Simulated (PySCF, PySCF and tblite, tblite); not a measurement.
# C5H10BF: a scan of ring puckering, part 2 of 4

PySCF and tblite. Atoms count from 0.

## Step 9: Shieldings, coordinate held at 8.1: PBE0/pcSseg-1

The job: settings as JSON, then the geometry in Å.

```
{"job": {"kind": "nmr", "xc": "PBE0", "basis": "pcSseg-1", "every": 1, "pop": false}, "charge": 0, "multiplicity": 1}
B      1.621857     1.316064    -0.246057
C      0.932391     0.013909     0.273066
C      0.751790    -1.235165    -0.622335
C     -0.676622    -1.409085    -0.085946
C     -0.572883    -0.055957     0.632431
C     -1.463728     1.049525     0.101153
F     -0.795707    -0.162727     2.000807
H      1.341809     2.356937     0.203320
H      2.456383     1.236116    -1.060618
H      1.493331    -0.261787     1.175535
H      0.783855    -1.002395    -1.684598
H      1.429118    -2.062279    -0.424008
H     -0.777112    -2.231480     0.619508
H     -1.466564    -1.476681    -0.830608
H     -1.285563     1.187233    -0.961595
H     -1.251928     1.979762     0.622091
H     -2.508011     0.788578     0.264523
```

What it wrote:

```text
coarse grid: 13808 points
cycle   1  E = -320.6730145993  dE =  7.072e-01  |g| = 5.601e-01  |ddm| = 3.568e+00
cycle   2  E = -320.6518271074  dE =  2.119e-02  |g| = 7.086e-01  |ddm| = 9.420e-01
cycle   3  E = -320.7368668095  dE = -8.504e-02  |g| = 7.054e-02  |ddm| = 5.185e-01
cycle   4  E = -320.7376288886  dE = -7.621e-04  |g| = 3.322e-02  |ddm| = 7.424e-02
cycle   5  E = -320.7378584308  dE = -2.295e-04  |g| = 5.147e-03  |ddm| = 3.131e-02
cycle   6  E = -320.7378640364  dE = -5.606e-06  |g| = 1.894e-03  |ddm| = 5.896e-03
final grid: 132576 points
cycle   7  E = -320.7865384737  dE = -4.939e-05  |g| = 9.617e-03  |ddm| = 3.586e-02
cycle   8  E = -320.7865206471  dE =  1.783e-05  |g| = 1.350e-02  |ddm| = 2.006e-02
cycle   9  E = -320.7865611963  dE = -4.055e-05  |g| = 1.256e-03  |ddm| = 1.114e-02
cycle  10  E = -320.7865614621  dE = -2.658e-07  |g| = 2.810e-04  |ddm| = 1.118e-03
cycle  11  E = -320.7865614738  dE = -1.173e-08  |g| = 6.399e-05  |ddm| = 2.195e-04
cycle  12  E = -320.7865614748  dE = -9.593e-10  |g| = 1.779e-05  |ddm| = 7.079e-05
converged SCF energy = -320.7865614748

GIAO shielding tensors (ppm)
atom      isotropic    diamagn.    paramagn.     s11        s22        s33       span
  0 B        9.580     191.147    -181.567    -71.165    -29.239    129.143    200.308
  1 C      131.863     254.646    -122.782    105.077    134.981    155.533     50.456
  2 C      168.825     249.596     -80.771    157.078    165.582    183.815     26.736
  3 C      150.699     252.359    -101.659    136.372    138.503    177.223     40.850
  4 C       85.700     242.977    -157.277     63.800     66.233    127.065     63.265
  5 C      159.190     249.852     -90.662    144.133    151.685    181.752     37.618
  6 F      305.207     475.580    -170.373    270.619    303.110    341.893     71.274
  7 H       23.509      30.075      -6.566     14.525     26.734     29.269     14.744
  8 H       23.702      29.585      -5.883     15.427     27.008     28.671     13.245
  9 H       29.081      31.357      -2.277     25.446     29.377     32.418      6.971
 10 H       29.869      31.290      -1.422     26.490     27.794     35.322      8.832
 11 H       29.351      30.026      -0.676     25.653     26.637     35.761     10.108
 12 H       29.123      30.696      -1.573     26.161     27.722     33.486      7.324
 13 H       29.705      31.283      -1.578     26.532     28.143     34.439      7.907
 14 H       31.049      31.468      -0.419     27.539     29.743     35.865      8.327
 15 H       29.735      30.234      -0.499     26.035     27.577     35.594      9.560
 16 H       30.193      29.430       0.763     26.945     28.005     35.629      8.684
```

Wall time 17 s (1 thread of Intel Xeon Platinum 8488C, shared host); peak memory 0.78 GiB.

In short: HOMO -8.27 eV, LUMO -1.50 eV; dipole 1.48 D.

## Step 10: Shieldings, coordinate held at 34.5: PBE0/pcSseg-1

The job: settings as JSON, then the geometry in Å.

```
{"job": {"kind": "nmr", "xc": "PBE0", "basis": "pcSseg-1", "every": 1, "pop": false}, "charge": 0, "multiplicity": 1}
B      1.697754     1.278010     0.060498
C      0.990127    -0.081737     0.363093
C      0.578802    -1.077773    -0.741097
C     -0.592175    -1.471068     0.165401
C     -0.597196    -0.003256     0.580846
C     -1.399118     0.969858    -0.247612
F     -0.943744     0.209860     1.910551
H      2.273421     1.840118     0.907685
H      1.619255     1.756552    -1.003897
H      1.385321    -0.617853     1.222726
H      0.267421    -0.591926    -1.657189
H      1.302065    -1.860189    -0.973586
H     -0.289372    -2.116516     0.982334
H     -1.500983    -1.860947    -0.299211
H     -1.180271     0.881461    -1.305043
H     -1.182359     1.985255     0.076403
H     -2.458168     0.771255    -0.086717
```

What it wrote:

```text
coarse grid: 13808 points
cycle   1  E = -320.6600863857  dE =  7.425e-01  |g| = 5.691e-01  |ddm| = 3.474e+00
cycle   2  E = -320.6318760587  dE =  2.821e-02  |g| = 7.451e-01  |ddm| = 9.563e-01
cycle   3  E = -320.7255919494  dE = -9.372e-02  |g| = 7.670e-02  |ddm| = 5.413e-01
cycle   4  E = -320.7265933694  dE = -1.001e-03  |g| = 3.363e-02  |ddm| = 8.093e-02
cycle   5  E = -320.7268327941  dE = -2.394e-04  |g| = 5.901e-03  |ddm| = 3.317e-02
cycle   6  E = -320.7268405504  dE = -7.756e-06  |g| = 2.082e-03  |ddm| = 7.155e-03
final grid: 132576 points
cycle   7  E = -320.7763671828  dE = -5.331e-05  |g| = 1.009e-02  |ddm| = 3.994e-02
cycle   8  E = -320.7763453985  dE =  2.178e-05  |g| = 1.452e-02  |ddm| = 2.125e-02
cycle   9  E = -320.7763918518  dE = -4.645e-05  |g| = 1.325e-03  |ddm| = 1.210e-02
cycle  10  E = -320.7763921501  dE = -2.983e-07  |g| = 3.109e-04  |ddm| = 1.197e-03
cycle  11  E = -320.7763921651  dE = -1.499e-08  |g| = 6.751e-05  |ddm| = 2.507e-04
cycle  12  E = -320.7763921662  dE = -1.037e-09  |g| = 2.008e-05  |ddm| = 7.195e-05
cycle  13  E = -320.7763921663  dE = -8.936e-11  |g| = 4.355e-06  |ddm| = 1.988e-05
converged SCF energy = -320.7763921663

GIAO shielding tensors (ppm)
atom      isotropic    diamagn.    paramagn.     s11        s22        s33       span
  0 B        8.901     191.508    -182.606    -68.851    -33.406    128.962    197.813
  1 C      128.092     254.815    -126.722     87.482    137.395    159.400     71.917
  2 C      165.335     249.723     -84.389    143.454    168.538    184.012     40.558
  3 C      144.203     252.458    -108.255    128.687    140.566    163.357     34.670
  4 C       81.283     241.634    -160.351     55.541     57.735    130.572     75.031
  5 C      164.968     249.503     -84.535    153.338    155.435    186.131     32.793
  6 F      279.257     475.411    -196.154    227.049    273.660    337.062    110.013
  7 H       23.566      29.793      -6.227     15.704     26.756     28.238     12.534
  8 H       23.730      30.008      -6.278     14.167     27.209     29.813     15.647
  9 H       28.602      33.175      -4.573     25.988     27.300     32.516      6.529
 10 H       30.290      32.146      -1.856     25.142     30.473     35.255     10.113
 11 H       29.866      30.088      -0.222     25.292     27.391     36.914     11.622
 12 H       29.354      31.727      -2.373     26.762     27.807     33.492      6.730
 13 H       29.689      31.123      -1.434     26.131     26.897     36.037      9.906
 14 H       29.806      31.006      -1.199     25.167     29.917     34.335      9.168
 15 H       30.366      29.972       0.394     26.551     28.272     36.274      9.724
 16 H       30.145      29.093       1.053     26.553     27.752     36.131      9.579
```

Run time: 18 s. Hardware: 1 thread of Intel Xeon Platinum 8488C, shared host; peak memory 0.78 GiB.

Key values: HOMO -8.11 eV, LUMO -1.52 eV; dipole 1.81 D.

## Step 11: Shieldings, coordinate held at -29: PBE0/pcSseg-1

The job: settings as JSON, then the geometry in Å.

```
{"job": {"kind": "nmr", "xc": "PBE0", "basis": "pcSseg-1", "every": 1, "pop": false}, "charge": 0, "multiplicity": 1}
B      1.402513     1.193590    -0.747450
C      0.953412     0.080150     0.246624
C      0.906667    -1.393456    -0.208601
C     -0.574005    -1.154870    -0.531071
C     -0.562467    -0.105490     0.587528
C     -1.523402     1.063158     0.549226
F     -0.694976    -0.726795     1.820569
H      1.006794     2.286499    -0.627620
H      2.183719     0.943782    -1.580177
H      1.549451     0.246977     1.155138
H      1.554103    -1.678550    -1.036206
H      1.028519    -2.088194     0.617564
H     -1.263638    -1.989765    -0.407827
H     -0.711092    -0.684731    -1.499996
H     -1.512447     1.524849    -0.433094
H     -1.241217     1.802631     1.295349
H     -2.529512     0.711196     0.770291
```

What it wrote:

```text
coarse grid: 13808 points
cycle   1  E = -320.6673471480  dE =  7.406e-01  |g| = 5.550e-01  |ddm| = 3.502e+00
cycle   2  E = -320.6462724120  dE =  2.107e-02  |g| = 6.993e-01  |ddm| = 8.973e-01
cycle   3  E = -320.7303331094  dE = -8.406e-02  |g| = 7.063e-02  |ddm| = 5.013e-01
cycle   4  E = -320.7311031433  dE = -7.700e-04  |g| = 3.211e-02  |ddm| = 7.326e-02
cycle   5  E = -320.7313161174  dE = -2.130e-04  |g| = 5.258e-03  |ddm| = 3.154e-02
cycle   6  E = -320.7313215111  dE = -5.394e-06  |g| = 2.056e-03  |ddm| = 6.065e-03
final grid: 132576 points
cycle   7  E = -320.7807670980  dE = -5.273e-05  |g| = 1.018e-02  |ddm| = 3.692e-02
cycle   8  E = -320.7807476423  dE =  1.946e-05  |g| = 1.423e-02  |ddm| = 2.216e-02
cycle   9  E = -320.7807923422  dE = -4.470e-05  |g| = 1.246e-03  |ddm| = 1.230e-02
cycle  10  E = -320.7807926095  dE = -2.672e-07  |g| = 3.033e-04  |ddm| = 1.109e-03
cycle  11  E = -320.7807926233  dE = -1.389e-08  |g| = 7.226e-05  |ddm| = 2.479e-04
cycle  12  E = -320.7807926245  dE = -1.147e-09  |g| = 2.160e-05  |ddm| = 7.884e-05
cycle  13  E = -320.7807926246  dE = -1.077e-10  |g| = 4.039e-06  |ddm| = 2.142e-05
converged SCF energy = -320.7807926246

GIAO shielding tensors (ppm)
atom      isotropic    diamagn.    paramagn.     s11        s22        s33       span
  0 B       10.662     192.624    -181.962    -63.088    -30.496    125.570    188.658
  1 C      128.435     252.818    -124.383     94.470    125.792    165.041     70.571
  2 C      156.144     250.707     -94.563    137.660    160.170    170.603     32.943
  3 C      143.202     250.602    -107.401    125.824    145.554    158.227     32.403
  4 C       79.589     245.343    -165.754     58.279     66.956    113.532     55.253
  5 C      158.457     247.239     -88.782    137.305    156.075    181.991     44.686
  6 F      350.708     476.635    -125.927    302.234    367.596    382.294     80.060
  7 H       23.747      30.422      -6.676     15.364     26.670     29.206     13.842
  8 H       23.725      29.995      -6.270     15.949     26.781     28.445     12.496
  9 H       29.485      31.230      -1.745     25.348     28.376     34.731      9.382
 10 H       29.392      30.962      -1.570     25.837     26.476     35.863     10.026
 11 H       28.721      31.263      -2.542     24.939     28.524     32.701      7.762
 12 H       29.673      30.682      -1.009     26.301     26.798     35.919      9.618
 13 H       30.632      31.898      -1.266     28.140     29.729     34.027      5.887
 14 H       30.698      30.605       0.093     27.096     28.873     36.126      9.030
 15 H       29.723      29.458       0.266     26.354     27.405     35.411      9.057
 16 H       29.912      28.790       1.122     26.543     27.968     35.225      8.682
```

It took 18 s on 1 thread of Intel Xeon Platinum 8488C, shared host; peak memory 0.78 GiB.

This run: HOMO -8.37 eV, LUMO -1.60 eV; dipole 1.16 D.

## Step 12: Shieldings, coordinate held at -15.4: PBE0/pcSseg-1

The job: settings as JSON, then the geometry in Å.

```
{"job": {"kind": "nmr", "xc": "PBE0", "basis": "pcSseg-1", "every": 1, "pop": false}, "charge": 0, "multiplicity": 1}
B      1.472321     1.260841    -0.573134
C      0.942137     0.049763     0.258115
C      0.888655    -1.363300    -0.368789
C     -0.643983    -1.273732    -0.376191
C     -0.564772    -0.088333     0.596385
C     -1.502498     1.082981     0.396304
F     -0.725850    -0.534566     1.905302
H      1.101827     2.345678    -0.348113
H      2.288031     1.081786    -1.391113
H      1.533096     0.075841     1.183330
H      1.362940    -1.469086    -1.342054
H      1.254997    -2.140981     0.297489
H     -1.185440    -2.138709     0.001719
H     -1.050144    -0.977141    -1.339864
H     -1.430851     1.447703    -0.623580
H     -1.245488     1.886403     1.082388
H     -2.524198     0.765956     0.596991
```

What it wrote:

```text
coarse grid: 13808 points
cycle   1  E = -320.6715337292  dE =  7.141e-01  |g| = 5.605e-01  |ddm| = 3.511e+00
cycle   2  E = -320.6494748720  dE =  2.206e-02  |g| = 7.109e-01  |ddm| = 9.326e-01
cycle   3  E = -320.7355360823  dE = -8.606e-02  |g| = 7.210e-02  |ddm| = 5.172e-01
cycle   4  E = -320.7363511670  dE = -8.151e-04  |g| = 3.246e-02  |ddm| = 7.550e-02
cycle   5  E = -320.7365696221  dE = -2.185e-04  |g| = 5.153e-03  |ddm| = 3.151e-02
cycle   6  E = -320.7365749705  dE = -5.348e-06  |g| = 1.982e-03  |ddm| = 5.884e-03
final grid: 132576 points
cycle   7  E = -320.7851726195  dE = -4.700e-05  |g| = 1.046e-02  |ddm| = 3.585e-02
cycle   8  E = -320.7851513355  dE =  2.128e-05  |g| = 1.477e-02  |ddm| = 2.193e-02
cycle   9  E = -320.7851990320  dE = -4.770e-05  |g| = 1.252e-03  |ddm| = 1.239e-02
cycle  10  E = -320.7851993067  dE = -2.747e-07  |g| = 2.845e-04  |ddm| = 1.090e-03
cycle  11  E = -320.7851993189  dE = -1.222e-08  |g| = 6.921e-05  |ddm| = 2.291e-04
cycle  12  E = -320.7851993200  dE = -1.091e-09  |g| = 1.971e-05  |ddm| = 7.517e-05
cycle  13  E = -320.7851993201  dE = -8.936e-11  |g| = 3.914e-06  |ddm| = 2.048e-05
converged SCF energy = -320.7851993201

GIAO shielding tensors (ppm)
atom      isotropic    diamagn.    paramagn.     s11        s22        s33       span
  0 B       10.243     192.229    -181.986    -66.431    -28.177    125.338    191.769
  1 C      131.019     253.304    -122.285     98.233    131.942    162.881     64.648
  2 C      160.938     249.726     -88.788    145.437    160.294    177.082     31.644
  3 C      149.493     250.912    -101.419    131.466    146.203    170.811     39.345
  4 C       81.304     243.412    -162.108     60.241     65.663    118.008     57.768
  5 C      156.961     248.309     -91.348    135.794    155.694    179.394     43.600
  6 F      331.014     476.563    -145.549    279.856    348.477    364.708     84.852
  7 H       23.656      30.339      -6.682     15.021     26.705     29.243     14.222
  8 H       23.721      29.900      -6.178     15.809     26.896     28.459     12.649
  9 H       29.248      31.175      -1.926     25.457     28.719     33.569      8.113
 10 H       29.462      30.800      -1.338     25.984     26.837     35.565      9.580
 11 H       28.807      30.630      -1.822     25.727     27.087     33.608      7.880
 12 H       29.447      30.475      -1.028     26.343     27.188     34.811      8.468
 13 H       30.038      31.609      -1.571     27.015     29.368     33.731      6.716
 14 H       30.929      30.955      -0.026     27.585     29.105     36.096      8.511
 15 H       29.737      29.829      -0.092     26.428     27.356     35.427      8.999
 16 H       30.000      29.149       0.851     26.779     28.087     35.133      8.354
```

It took 18 s on 1 thread of Intel Xeon Platinum 8488C, shared host; peak memory 0.78 GiB.

In short: HOMO -8.41 eV, LUMO -1.55 eV; dipole 1.27 D.

## Step 13: Shieldings, coordinate held at 0.3: PBE0/pcSseg-1

The job: settings as JSON, then the geometry in Å.

```
{"job": {"kind": "nmr", "xc": "PBE0", "basis": "pcSseg-1", "every": 1, "pop": false}, "charge": 0, "multiplicity": 1}
B      1.573309     1.308734    -0.352466
C      0.935420     0.024691     0.268162
C      0.812050    -1.287675    -0.542890
C     -0.678937    -1.372825    -0.182607
C     -0.571343    -0.067205     0.619746
C     -1.476507     1.072642     0.198743
F     -0.776783    -0.284978     1.978582
H      1.267361     2.370369     0.026279
H      2.401020     1.198164    -1.170570
H      1.508779    -0.146499     1.188561
H      1.003950    -1.165452    -1.606716
H      1.412521    -2.115004    -0.171966
H     -0.943564    -2.225391     0.439974
H     -1.363971    -1.318443    -1.025528
H     -1.335515     1.288055    -0.856111
H     -1.246649     1.962510     0.778733
H     -2.514321     0.798498     0.378815
```

What it wrote:

```text
coarse grid: 13808 points
cycle   1  E = -320.6708808519  dE =  7.043e-01  |g| = 5.618e-01  |ddm| = 3.572e+00
cycle   2  E = -320.6491311136  dE =  2.175e-02  |g| = 7.120e-01  |ddm| = 9.395e-01
cycle   3  E = -320.7350917301  dE = -8.596e-02  |g| = 7.137e-02  |ddm| = 5.154e-01
cycle   4  E = -320.7358822689  dE = -7.905e-04  |g| = 3.297e-02  |ddm| = 7.480e-02
cycle   5  E = -320.7361083465  dE = -2.261e-04  |g| = 5.140e-03  |ddm| = 3.105e-02
cycle   6  E = -320.7361138613  dE = -5.515e-06  |g| = 1.919e-03  |ddm| = 5.832e-03
final grid: 132576 points
cycle   7  E = -320.7855765471  dE = -5.046e-05  |g| = 9.501e-03  |ddm| = 3.501e-02
cycle   8  E = -320.7855596947  dE =  1.685e-05  |g| = 1.323e-02  |ddm| = 1.976e-02
cycle   9  E = -320.7855988155  dE = -3.912e-05  |g| = 1.245e-03  |ddm| = 1.098e-02
cycle  10  E = -320.7855990754  dE = -2.599e-07  |g| = 2.950e-04  |ddm| = 1.102e-03
cycle  11  E = -320.7855990885  dE = -1.309e-08  |g| = 6.512e-05  |ddm| = 2.272e-04
cycle  12  E = -320.7855990895  dE = -9.743e-10  |g| = 1.889e-05  |ddm| = 7.228e-05
converged SCF energy = -320.7855990895

GIAO shielding tensors (ppm)
atom      isotropic    diamagn.    paramagn.     s11        s22        s33       span
  0 B        9.920     191.507    -181.586    -69.655    -28.227    127.643    197.297
  1 C      132.037     254.330    -122.292    102.728    134.988    158.395     55.668
  2 C      167.008     249.588     -82.580    155.392    162.703    182.928     27.536
  3 C      151.503     251.975    -100.472    134.538    141.661    178.309     43.771
  4 C       84.374     243.060    -158.686     63.679     65.961    123.484     59.805
  5 C      157.668     249.375     -91.707    139.816    153.085    180.104     40.288
  6 F      309.815     476.021    -166.205    268.068    315.331    346.046     77.978
  7 H       23.558      30.178      -6.620     14.712     26.705     29.258     14.546
  8 H       23.713      29.694      -5.981     15.556     26.993     28.591     13.035
  9 H       29.058      31.196      -2.138     25.401     29.197     32.576      7.175
 10 H       29.669      31.066      -1.396     26.252     27.455     35.301      9.049
 11 H       29.142      30.074      -0.931     25.741     26.631     35.055      9.315
 12 H       29.168      30.450      -1.282     26.162     27.601     33.740      7.579
 13 H       29.722      31.375      -1.653     26.572     28.589     34.005      7.433
 14 H       31.080      31.322      -0.241     27.733     29.530     35.979      8.246
 15 H       29.713      30.164      -0.452     26.214     27.440     35.484      9.271
 16 H       30.141      29.388       0.754     26.946     28.082     35.397      8.450
```

Wall time 17 s (1 thread of Intel Xeon Platinum 8488C, shared host); peak memory 0.78 GiB.

Key values: HOMO -8.29 eV, LUMO -1.51 eV; dipole 1.40 D.

## Step 14: Shieldings, coordinate held at 15.6: PBE0/pcSseg-1

The job: settings as JSON, then the geometry in Å.

```
{"job": {"kind": "nmr", "xc": "PBE0", "basis": "pcSseg-1", "every": 1, "pop": false}, "charge": 0, "multiplicity": 1}
B      1.664864     1.310478    -0.153551
C      0.931164     0.001544     0.283366
C      0.683531    -1.176899    -0.688567
C     -0.664884    -1.433779    -0.001435
C     -0.574736    -0.044294     0.642199
C     -1.448271     1.022973     0.016350
F     -0.819431    -0.053718     2.009953
H      1.399320     2.335843     0.338504
H      2.510714     1.249437    -0.957842
H      1.477428    -0.370548     1.159216
H      0.569726    -0.844579    -1.718096
H      1.404569    -1.990381    -0.656930
H     -0.611805    -2.218315     0.749949
H     -1.525077    -1.606653    -0.645207
H     -1.230954     1.099387    -1.044691
H     -1.256417     1.982626     0.489248
H     -2.497324     0.767443     0.154205
```

What it wrote:

```text
coarse grid: 13808 points
cycle   1  E = -320.6741274528  dE =  7.163e-01  |g| = 5.579e-01  |ddm| = 3.534e+00
cycle   2  E = -320.6535707961  dE =  2.056e-02  |g| = 7.044e-01  |ddm| = 9.463e-01
cycle   3  E = -320.7374771989  dE = -8.391e-02  |g| = 6.977e-02  |ddm| = 5.239e-01
cycle   4  E = -320.7382128890  dE = -7.357e-04  |g| = 3.336e-02  |ddm| = 7.367e-02
cycle   5  E = -320.7384443031  dE = -2.314e-04  |g| = 5.166e-03  |ddm| = 3.172e-02
cycle   6  E = -320.7384499935  dE = -5.690e-06  |g| = 1.891e-03  |ddm| = 6.034e-03
final grid: 132576 points
cycle   7  E = -320.7873213847  dE = -4.952e-05  |g| = 9.695e-03  |ddm| = 3.756e-02
cycle   8  E = -320.7873027323  dE =  1.865e-05  |g| = 1.372e-02  |ddm| = 2.039e-02
cycle   9  E = -320.7873444628  dE = -4.173e-05  |g| = 1.261e-03  |ddm| = 1.135e-02
cycle  10  E = -320.7873447309  dE = -2.681e-07  |g| = 2.848e-04  |ddm| = 1.159e-03
cycle  11  E = -320.7873447428  dE = -1.194e-08  |g| = 6.308e-05  |ddm| = 2.239e-04
cycle  12  E = -320.7873447438  dE = -9.309e-10  |g| = 1.695e-05  |ddm| = 6.992e-05
converged SCF energy = -320.7873447438

GIAO shielding tensors (ppm)
atom      isotropic    diamagn.    paramagn.     s11        s22        s33       span
  0 B        9.177     190.871    -181.693    -71.988    -30.895    130.415    202.403
  1 C      131.489     254.658    -123.168    106.987    134.704    152.777     45.790
  2 C      169.198     249.714     -80.516    155.894    168.748    182.950     27.056
  3 C      149.325     252.344    -103.019    135.313    138.973    173.690     38.377
  4 C       86.950     242.585    -155.635     63.169     66.115    131.564     68.395
  5 C      161.303     250.258     -88.955    148.670    151.522    183.716     35.046
  6 F      304.258     475.127    -170.869    273.573    297.405    341.795     68.222
  7 H       23.468      29.961      -6.492     14.398     26.735     29.272     14.875
  8 H       23.696      29.504      -5.808     15.350     26.990     28.748     13.399
  9 H       29.193      31.594      -2.401     25.638     29.417     32.522      6.884
 10 H       30.127      31.532      -1.405     26.670     28.289     35.423      8.753
 11 H       29.514      30.125      -0.610     25.554     26.658     36.331     10.777
 12 H       29.162      31.015      -1.853     26.304     27.744     33.439      7.135
 13 H       29.738      31.198      -1.459     26.509     27.707     34.999      8.490
 14 H       31.003      31.556      -0.553     27.205     30.033     35.772      8.566
 15 H       29.799      30.287      -0.489     25.951     27.692     35.753      9.801
 16 H       30.237      29.491       0.747     26.887     27.940     35.884      8.997
```

It took 18 s on 1 thread of Intel Xeon Platinum 8488C, shared host; peak memory 0.78 GiB.

This run: HOMO -8.26 eV, LUMO -1.50 eV; dipole 1.56 D.

(Part 2 of 4 ends here.)
